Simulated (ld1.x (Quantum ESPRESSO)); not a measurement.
**A PAW potential for cerium, from input to tests**

Aim: build the potential from the settings below, then test how well it stands in for the atom: other configurations, scattering, ghost states and the plane-wave cutoff that it needs.

Program: ld1.x (Quantum ESPRESSO) 7.5. Reference atom: PBEsol, scalar-relativistic, spherical and spin-unpolarised. All values are calculated.

**1. The design**

Typed settings, in words:

| Property | Result |
| --- | --- |
| element | cerium (Ce, Z = 58) |
| type | PAW |
| frozen core | [Kr] 4d10 |
| valence charge | 12 |
| reference configuration | 4f0.5 5s2 5p6 5d1.5 6s2 6p0 |
| partial waves | 5s (bound): rcut 2.10, rcutus 2.80 bohr; 6s (bound): rcut 2.10, rcutus 2.80 bohr; 5p (bound): rcut 2.75, rcutus 3.10 bohr; 6p (bound, empty): rcut 2.75, rcutus 3.10 bohr; 5d (bound): rcut 3.10, rcutus 3.60 bohr; 5d channel at 0.1 Ry: rcut 3.10, rcutus 3.60 bohr; 4f (bound): rcut 0.65, rcutus 0.85 bohr; 4f channel at 3.1 Ry: rcut 0.65, rcutus 0.85 bohr |
| local potential | all-electron potential smoothed inside 3.40 bohr (lloc = -2) |
| core correction | Bessel-smoothed model core inside 0.85 bohr |
| augmentation charge | BESSEL, radius 0.50 bohr |

An earlier all-electron run gives the scale for the radii.

All-electron outer shells of the reference configuration (PBEsol, scalar-relativistic, ld1.x):

```tsv
shell	level (eV)	outermost node (bohr)	outermost maximum (bohr)
4p	-214.75	0.33	0.62
4d	-114.12	0.31	0.66
5s	-42.26	0.75	1.35
5p	-24.51	0.80	1.53
4f	-8.33	–	0.70
6s	-3.91	1.79	3.63
5d	-3.58	0.91	2.10
6p	-1.36	2.12	4.72
```

**2. The generation run**

Input file Ce.in:

```
 &input
   title='Ce', zed=58., rel=1, dft='PBESOL', iswitch=3,
   config='[Xe] 4f0.5 5d1.5 6s2 6p0',
   nld=4, rlderiv=3.90, eminld=-5.0, emaxld=5.0, deld=0.02
 /
 &inputp
   pseudotype=3, lpaw=.true., tm=.true., lloc=-2, rcloc=3.40,
   nlcc=.true., new_core_ps=.true., rcore=0.85,
   which_augfun='BESSEL', rmatch_augfun=0.50,
   file_pseudopw='Ce.UPF', file_wfcaegen='ae.wfc', file_wfcncgen='nc.wfc', file_beta='beta', file_chi='chi', file_wfcusgen='us.wfc'
 /
8
5S  1  0   2.00   0.00  2.10  2.80  0.0
6S  2  0   2.00   0.00  2.10  2.80  0.0
5P  2  1   6.00   0.00  2.75  3.10  0.0
6P  3  1   0.00   0.00  2.75  3.10  0.0
5D  3  2   1.50   0.00  3.10  3.60  0.0
5D  3  2   0.00   0.10  3.10  3.60  0.0
4F  4  3   0.50   0.00  0.65  0.85  0.0
4F  4  3   0.00   3.10  0.65  0.85  0.0
 &test
   configts(1)='4f0.5 5s2 5p6 5d1.5 6s2 6p0'
 /
```

Launch:

```sh
$ ld1.x < Ce.in > Ce.out
```

What the program wrote to Ce.out (without the banner and most projector matrices):

```text
     Program LD1 v.7.5
     --------------------------- All-electron run ----------------------------

     Ce
     scalar relativistic calculation

     atomic number is 58.00
     dft =PBESOL   lsd =0 sic =0 latt =0  beta=0.20 tr2=1.0E-14
     Exchange-correlation= PBESOL
                           (   1   4  10   8   0   0   0)
     mesh =1255 r(mesh) = 100.94310 a.u. xmin = -7.00 dx = 0.01250
     1 Ry =  13.60569312 eV, c = 137.03599908

     n l     nl                  e(Ry)          e(Ha)          e(eV)
     1 0     1S 1( 2.00)     -2958.7900     -1479.3950    -40256.3887
     2 0     2S 1( 2.00)      -474.0110      -237.0055     -6449.2485
     2 1     2P 1( 6.00)      -424.6032      -212.3016     -5777.0206
     3 0     3S 1( 2.00)      -102.3233       -51.1616     -1392.1792
     3 1     3P 1( 6.00)       -86.6126       -43.3063     -1178.4250
     4 0     4S 1( 2.00)       -20.9220       -10.4610      -284.6577
     4 1     4P 1( 6.00)       -15.7841        -7.8920      -214.7530
     3 2     3D 1(10.00)       -64.2813       -32.1407      -874.5922
     5 0     5S 1( 2.00)        -3.1061        -1.5531       -42.2609
     5 1     5P 1( 6.00)        -1.8014        -0.9007       -24.5096
     4 2     4D 1(10.00)        -8.3873        -4.1936      -114.1144
     4 3     4F 1( 0.50)        -0.6125        -0.3063        -8.3335
     5 2     5D 1( 1.50)        -0.2630        -0.1315        -3.5788
     6 0     6S 1( 2.00)        -0.2871        -0.1435        -3.9060
     6 1     6P 1( 0.00)        -0.1000        -0.0500        -1.3602

     final scf error:  5.6E-15 reached in  28 iterations

     Etot =  -17714.067743 Ry,   -8857.033871 Ha, -241012.169667 eV

     Ekin =   18774.875912 Ry,    9387.437956 Ha,  255445.200082 eV
     Encl =  -42902.443892 Ry,  -21451.221946 Ha, -583717.485822 eV
     Eh   =    6824.759902 Ry,    3412.379951 Ha,   92855.588867 eV
     Exc  =    -411.259665 Ry,    -205.629832 Ha,   -5595.472794 eV

     normalization and overlap integrals

     s(1S/1S) =  1.000000  <r> =   0.0246  <r2> =    0.0008  r(max) =   0.0158
     s(2S/2S) =  1.000000  <r> =   0.1053  <r2> =    0.0131  r(max) =   0.0887
     s(2P/2P) =  1.000000  <r> =   0.0924  <r2> =    0.0104  r(max) =   0.0717
     s(3S/3S) =  1.000000  <r> =   0.2788  <r2> =    0.0888  r(max) =   0.2534
     s(3P/3P) =  1.000000  <r> =   0.2768  <r2> =    0.0888  r(max) =   0.2502
     s(4S/4S) =  1.000000  <r> =   0.6366  <r2> =    0.4572  r(max) =   0.5928
     s(4P/4P) =  1.000000  <r> =   0.6737  <r2> =    0.5158  r(max) =   0.6154
     s(3D/3D) =  1.000000  <r> =   0.2537  <r2> =    0.0759  r(max) =   0.2049
     s(5S/5S) =  1.000000  <r> =   1.5010  <r2> =    2.5298  r(max) =   1.3526
     s(5P/5P) =  1.000000  <r> =   1.7334  <r2> =    3.4036  r(max) =   1.5327
     s(4D/4D) =  1.000000  <r> =   0.7414  <r2> =    0.6370  r(max) =   0.6551
     s(4F/4F) =  1.000000  <r> =   1.0459  <r2> =    1.4192  r(max) =   0.6974
     s(5D/5D) =  1.000000  <r> =   2.7995  <r2> =    9.4120  r(max) =   2.0950
     s(6S/6S) =  1.000000  <r> =   4.2287  <r2> =   20.2274  r(max) =   3.6312
     s(6P/6P) =  1.000000  <r> =   5.7294  <r2> =   37.7005  r(max) =   4.7212

     ------------------------ End of All-electron run ------------------------

     --------------------- Generating PAW atomic setup --------------------

      Generating local potential from pseudized AE potential:
      Matching radius rcloc =   3.4000
      Enforcing V''(0)=0 (lloc=-2)

      Local pseudo, rcloc= 3.369 Estimated cut-off energy=     2.85 Ry

      Computing core charge for nlcc:

       r > 0.85 : true rho core
      Core charge pseudized with two Bessel functions
      Integrated core pseudo-charge :  27.06
      Wfc-us  5S rcutus= 2.828  Estimated cut-off energy=     7.23 Ry
      Wfc-us  6S rcutus= 2.828  Estimated cut-off energy=    14.71 Ry
      Wfc-us  5P rcutus= 3.125  Estimated cut-off energy=     8.99 Ry
      Wfc-us  6P rcutus= 3.125  Estimated cut-off energy=    16.84 Ry
      Wfc-us  5D rcutus= 3.631  Estimated cut-off energy=     8.86 Ry
      Wfc-us  5D rcutus= 3.631  Estimated cut-off energy=    13.12 Ry
      Wfc-us  4F rcutus= 0.852  Estimated cut-off energy=   212.11 Ry
      Wfc-us  4F rcutus= 0.852  Estimated cut-off energy=   226.09 Ry

     Required augmentation: BESSEL   radius:    0.500000
     Suggested rho cutoff for augmentation: 608.94 Ry

     Estimated PAW energy = -474.794335 Ryd

     The PAW screened D coefficients
    -2.31629    -0.27565     0.00000     0.00000     0.00000     0.00000
     0.00000     0.00000
    -0.27565    -0.60451     0.00000     0.00000     0.00000     0.00000
     0.00000     0.00000
     0.00000     0.00000    -1.82551    -0.45534     0.00000     0.00000
     0.00000     0.00000
     0.00000     0.00000    -0.45534    -0.83414     0.00000     0.00000
     0.00000     0.00000
     0.00000     0.00000     0.00000     0.00000    -0.43997    -0.28761
     0.00000     0.00000
     0.00000     0.00000     0.00000     0.00000    -0.28761    -0.21572
     0.00000     0.00000
     0.00000     0.00000     0.00000     0.00000     0.00000     0.00000
   -17.62499   -10.02420
     0.00000     0.00000     0.00000     0.00000     0.00000     0.00000
   -10.02420    -9.09658

     The PAW descreened D coefficients (US)
    -1.94805    -2.42804     0.00000     0.00000     0.00000     0.00000
     0.00000     0.00000
    -2.42804    -2.73967     0.00000     0.00000     0.00000     0.00000
     0.00000     0.00000
     0.00000     0.00000     1.08471    -1.85512     0.00000     0.00000
     0.00000     0.00000
     0.00000     0.00000    -1.85512    -2.71295     0.00000     0.00000
     0.00000     0.00000
     0.00000     0.00000     0.00000     0.00000     1.51022     0.81058
     0.00000     0.00000
     0.00000     0.00000     0.00000     0.00000     0.81058     0.37950
     0.00000     0.00000
     0.00000     0.00000     0.00000     0.00000     0.00000     0.00000
   -15.30377    -8.56241
     0.00000     0.00000     0.00000     0.00000     0.00000     0.00000
    -8.56241    -7.71501

     ------------------- End of pseudopotential generation -------------------

     [... the all-electron block is printed once more ...]


     Computing logarithmic derivative in   3.88968
     Computing logarithmic derivative in   3.88968
     Computing the partial wave expansion
     R is outside the sphere for l=    0 j= 0.00
     R is outside the sphere for l=    0 j= 0.00
     R is outside the sphere for l=    1 j= 0.00
     R is outside the sphere for l=    1 j= 0.00
     R is outside the sphere for l=    2 j= 0.00
     R is outside the sphere for l=    2 j= 0.00
     R is outside the sphere for l=    3 j= 0.00
     R is outside the sphere for l=    3 j= 0.00

     ---------------------- Testing the pseudopotential ----------------------

     Ce
     scalar relativistic calculation

     atomic number is 58.00   valence charge is 12.00
     dft = SLA  PW   PSX  PSC   lsd =0 sic =0 latt =0  beta=0.20 tr2=1.0E-14
     mesh =1255 r(mesh) = 100.94310 xmin = -7.00 dx = 0.01250

     n l     nl             e AE (Ry)        e PS (Ry)    De AE-PS (Ry)
     4 3     4F   1( 0.50)       -0.61250       -0.61251        0.00001
     1 0     5S   1( 2.00)       -3.10612       -3.10612       -0.00000
     2 1     5P   1( 6.00)       -1.80142       -1.80143        0.00001
     3 2     5D   1( 1.50)       -0.26304       -0.26304        0.00001
     2 0     6S   1( 2.00)       -0.28709       -0.28708       -0.00001
     3 1     6P   1( 0.00)       -0.09997       -0.09996       -0.00001

     eps = 5.0E-15  iter = 11

     Etot =  -17714.067743 Ry,   -8857.033871 Ha, -241012.169667 eV
     Etotps =  -474.794327 Ry,    -237.397164 Ha,   -6459.905911 eV

     Ekin =     134.159003 Ry,      67.079502 Ha,    1825.326225 eV
     Encl =    -259.575114 Ry,    -129.787557 Ha,   -3531.699343 eV
     Ehrt =      61.881395 Ry,      30.940697 Ha,     841.939270 eV
     Ecxc =    -411.259611 Ry,    -205.629806 Ha,   -5595.472063 eV
     (Ecc =     -88.054407 Ry,     -44.027204 Ha,   -1198.041243 eV)

     ---------------------- End of pseudopotential test ----------------------
```

Run time: 1.6 s. Hardware: 1 thread of Neoverse-V1, shared host. (Generation and the later configuration tests together.)

All-electron and pseudo partial waves u(r) = r·R(r), from the program's wave files:

| r (bohr) | 5d AE | 5d PS | 6p AE | 6p PS |
| --- | --- | --- | --- | --- |
| 0.180 | 0.1820 | 0.0009 | 0.0775 | 0.0320 |
| 0.360 | -0.1196 | 0.0071 | -0.0436 | 0.1213 |
| 0.540 | -0.2915 | 0.0231 | -0.1198 | 0.2488 |
| 0.720 | -0.2100 | 0.0519 | -0.0431 | 0.3877 |
| 0.900 | -0.0173 | 0.0947 | 0.0724 | 0.5092 |
| 1.080 | 0.1856 | 0.1507 | 0.1588 | 0.5891 |
| 1.260 | 0.3562 | 0.2170 | 0.1986 | 0.6122 |
| 1.440 | 0.4831 | 0.2892 | 0.1967 | 0.5755 |
| 1.620 | 0.5680 | 0.3618 | 0.1642 | 0.4869 |
| 1.800 | 0.6179 | 0.4295 | 0.1124 | 0.3631 |
| 1.980 | 0.6406 | 0.4870 | 0.0503 | 0.2244 |
| 2.160 | 0.6434 | 0.5306 | -0.0154 | 0.0896 |
| 2.340 | 0.6324 | 0.5582 | -0.0805 | -0.0279 |
| 2.520 | 0.6122 | 0.5692 | -0.1421 | -0.1220 |
| 2.700 | 0.5862 | 0.5653 | -0.1989 | -0.1940 |
| 2.880 | 0.5570 | 0.5491 | -0.2500 | -0.2496 |
| 3.060 | 0.5263 | 0.5245 | -0.2952 | -0.2952 |
| 3.240 | 0.4951 | 0.4952 | -0.3346 | -0.3346 |
| 3.420 | 0.4641 | 0.4642 | -0.3682 | -0.3682 |
| 3.600 | 0.4338 | 0.4338 | -0.3964 | -0.3964 |
| 3.780 | 0.4045 | 0.4045 | -0.4194 | -0.4194 |
| 3.960 | 0.3763 | 0.3763 | -0.4376 | -0.4376 |
| 4.140 | 0.3495 | 0.3495 | -0.4514 | -0.4514 |
| 4.320 | 0.3239 | 0.3239 | -0.4610 | -0.4610 |
| 4.500 | 0.2996 | 0.2996 | -0.4670 | -0.4670 |
| 4.680 | 0.2768 | 0.2768 | -0.4696 | -0.4696 |

**3. Transferability test**

Input file Ce.test.in:

```
 &input
   title='Ce', zed=58., rel=1, dft='PBESOL', iswitch=2,
   config='[Xe] 4f0.5 5d1.5 6s2 6p0'
 /
 &test
   file_pseudo='Ce.UPF', nconf=8,
   configts(1)='4f0.5 5s2 5p6 5d1.5 6s2 6p0',
   configts(2)='4f1 5s2 5p6 5d1 6s2 6p0',
   configts(3)='4f1 5s2 5p6 5d1 6s1 6p0',
   configts(4)='4f1 5s2 5p6 5d1 6s0 6p0',
   configts(5)='4f1 5s2 5p5 5d1 6s2 6p0',
   configts(6)='4f1 5s2 5p6 5d2 6s0 6p0',
   configts(7)='4f2 5s2 5p6 5d0 6s2 6p0',
   configts(8)='4f1 5s2 5p6 5d1.5 6s1.5 6p0'
 /
```

Launch:

```sh
$ ld1.x < Ce.test.in > Ce.test.out
```

Ce.test.out, the pseudopotential blocks:

```text
     ---------------------- Testing the pseudopotential ----------------------

     Ce
     scalar relativistic calculation

     atomic number is 58.00   valence charge is 12.00
     dft =SLA  PW   PSX  PSC   lsd =0 sic =0 latt =0  beta=0.20 tr2=1.0E-14
     mesh =1255 r(mesh) = 100.94310 xmin = -7.00 dx = 0.01250

     n l     nl             e AE (Ry)        e PS (Ry)    De AE-PS (Ry)
     4 3     4F   1( 0.50)       -0.61250       -0.61251        0.00001
     1 0     5S   1( 2.00)       -3.10612       -3.10612       -0.00000
     2 1     5P   1( 6.00)       -1.80142       -1.80143        0.00001
     3 2     5D   1( 1.50)       -0.26304       -0.26304        0.00001
     2 0     6S   1( 2.00)       -0.28709       -0.28708       -0.00001
     3 1     6P   1( 0.00)       -0.09997       -0.09996       -0.00001

     eps = 1.4E-16  iter = 12

     Etot =  -17714.067743 Ry,   -8857.033871 Ha, -241012.169667 eV
     Etotps =  -474.794328 Ry,    -237.397164 Ha,   -6459.905921 eV

     Ekin =     134.159003 Ry,      67.079502 Ha,    1825.326226 eV
     Encl =    -259.575115 Ry,    -129.787558 Ha,   -3531.699358 eV
     Ehrt =      61.881395 Ry,      30.940698 Ha,     841.939275 eV
     Ecxc =    -411.259611 Ry,    -205.629806 Ha,   -5595.472064 eV
     (Ecc =     -88.054407 Ry,     -44.027204 Ha,   -1198.041243 eV)

     ---------------------- End of pseudopotential test ----------------------
```

7 tests gave no usable energy difference (4f1 5s2 5p6 5d1 6s2 6p0; 4f1 5s2 5p6 5d1 6s1 6p0; 4f1 5s2 5p6 5d1 6s0 6p0; 4f1 5s2 5p5 5d1 6s2 6p0; others); the test run stopped with "negative rho".

**4. Does it scatter like the atom?**

Taken from the files of the generation run. The phase is arctan(r·u′/u) with u = r·R, unwrapped, with energies in Ry. A pole is an energy at which the radial function vanishes at the test radius. The pseudo phase is shifted by a multiple of π to meet the all-electron one at the reference energy. Levels narrower than the energy grid can be missing from the poles. The last column is the largest difference on the grid between −1 and +1 Ry.

| channel | radius (bohr) | reference (Ry) | poles AE | poles PS | window around the reference with phases within 0.05 rad (Ry) | largest difference near zero (rad) |
| --- | --- | --- | --- | --- | --- | --- |
| s | 3.89 | -0.29 | -3.11, 0.76 | -3.11, 0.76, 4.83 | below 2.4 | 0.000 |
| p | 3.89 | -0.10 | -1.77, 1.52 | -1.77, 1.50 | below 2.9 | 0.002 |
| d | 3.89 | -0.26 | -0.02, 2.94 | -0.02, 3.00 | below 4.3 | 0.002 |
| f | 3.89 | -0.61 | -0.61, 1.81 | -0.61, 1.84 | below 0.5 | 0.126 |

Phases (rad) along the scan:

| E (Ry) | f AE | f PS | p AE | p PS |
| --- | --- | --- | --- | --- |
| -5.00 | 1.459 | 1.459 | 1.450 | 1.450 |
| -4.48 | 1.453 | 1.453 | 1.442 | 1.442 |
| -3.96 | 1.446 | 1.446 | 1.433 | 1.433 |
| -3.44 | 1.438 | 1.438 | 1.421 | 1.421 |
| -2.92 | 1.428 | 1.428 | 1.404 | 1.404 |
| -2.40 | 1.415 | 1.415 | 1.378 | 1.378 |
| -1.88 | 1.397 | 1.398 | 1.184 | 1.183 |
| -1.36 | 1.372 | 1.373 | -1.791 | -1.791 |
| -0.84 | 1.326 | 1.327 | -1.882 | -1.882 |
| -0.32 | -1.855 | -1.853 | -2.110 | -2.110 |
| 0.20 | -2.026 | -2.014 | -3.476 | -3.477 |
| 0.72 | -3.010 | -2.884 | -4.474 | -4.476 |
| 1.24 | -4.463 | -4.432 | -4.661 | -4.663 |
| 1.76 | -4.699 | -4.689 | -4.750 | -4.754 |
| 2.28 | -4.829 | -4.823 | -4.827 | -4.838 |
| 2.80 | -5.054 | -5.052 | -4.948 | -4.989 |
| 3.32 | -6.840 | -6.832 | -5.401 | -5.857 |
| 3.84 | -7.643 | -7.635 | -7.302 | -7.508 |
| 4.36 | -7.774 | -7.765 | -7.662 | -7.718 |
| 4.88 | -7.836 | -7.825 | -7.761 | -7.793 |

**5. Cutoff and ghost test in a Bessel basis**

This step uses the generator's waves and projectors in a separate script. Basis: spherical Bessel functions vanishing at 20 bohr, q² up to the cutoff; potential fixed at the reference.

All-electron valence levels (Ry): 5s -3.1061, 6s -0.2871, 5p -1.8014, 6p -0.1000, 5d -0.2630, 4f -0.6125. The lowest levels of each channel (Ry) by cutoff; the last column sums, over occupied levels, occupation times the distance from the level at 400 Ry. A positive value at high cutoff is not a bound level.

| cutoff (Ry) | s #1 | s #2 | p #1 | p #2 | d #1 | f #1 | Σ f·Δε (mRy) |
| --- | --- | --- | --- | --- | --- | --- | --- |
| 8 | -3.1057 | -0.2712 | -1.8006 | -0.0767 | -0.2629 | 0.0944 | 391.1 |
| 21 | -3.1061 | -0.2871 | -1.8014 | -0.0999 | -0.2631 | 0.0943 | 353.6 |
| 50 | -3.1061 | -0.2872 | -1.8014 | -0.1000 | -0.2631 | 0.0942 | 353.3 |
| 90 | -3.1061 | -0.2872 | -1.8014 | -0.1000 | -0.2631 | 0.0840 | 348.3 |
| 160 | -3.1061 | -0.2872 | -1.8014 | -0.1000 | -0.2631 | -0.5976 | 7.5 |
| 180 | -3.1061 | -0.2872 | -1.8014 | -0.1000 | -0.2631 | -0.6079 | 2.3 |
| 260 | -3.1061 | -0.2872 | -1.8014 | -0.1000 | -0.2631 | -0.6115 | 0.5 |
| 350 | -3.1061 | -0.2872 | -1.8014 | -0.1000 | -0.2631 | -0.6124 | 0.0 |
| 400 | -3.1061 | -0.2872 | -1.8014 | -0.1000 | -0.2631 | -0.6125 | 0.0 |

The sum stays within 10 mRy from 160 Ry and within 1 mRy from 260 Ry. The sum leaves out empty levels, which can need more. Ghost test: no level below the all-electron spectrum of its channel (s, p, d, f tested).

**6. Outcome**

```
                                                quantity                        value
               cutoffs for 10 and 1 mRy, occupied levels            160 Ry and 260 Ry
                                            bound ghosts                   none found
                                     configuration tests  no usable energy difference
largest phase difference near zero energy, channels read                    0.126 rad
         lowest eigenvalue of the overlap (Bessel basis)                    0.076 (p)
```

What this shows: The test run broke off, so later configurations gave nothing; no test gave an energy difference. By its cutoff, 160 Ry for the looser tolerance, it is very hard. The slowest occupied level is 4f: taken alone it needs 300 Ry to come within 1 mRy, against 12 Ry for 6s. No bound ghost shows below the valence levels. Near zero energy the largest phase difference among the channels read is 0.13 rad, in the f channel. All of this concerns the isolated atom, not yet a solid.
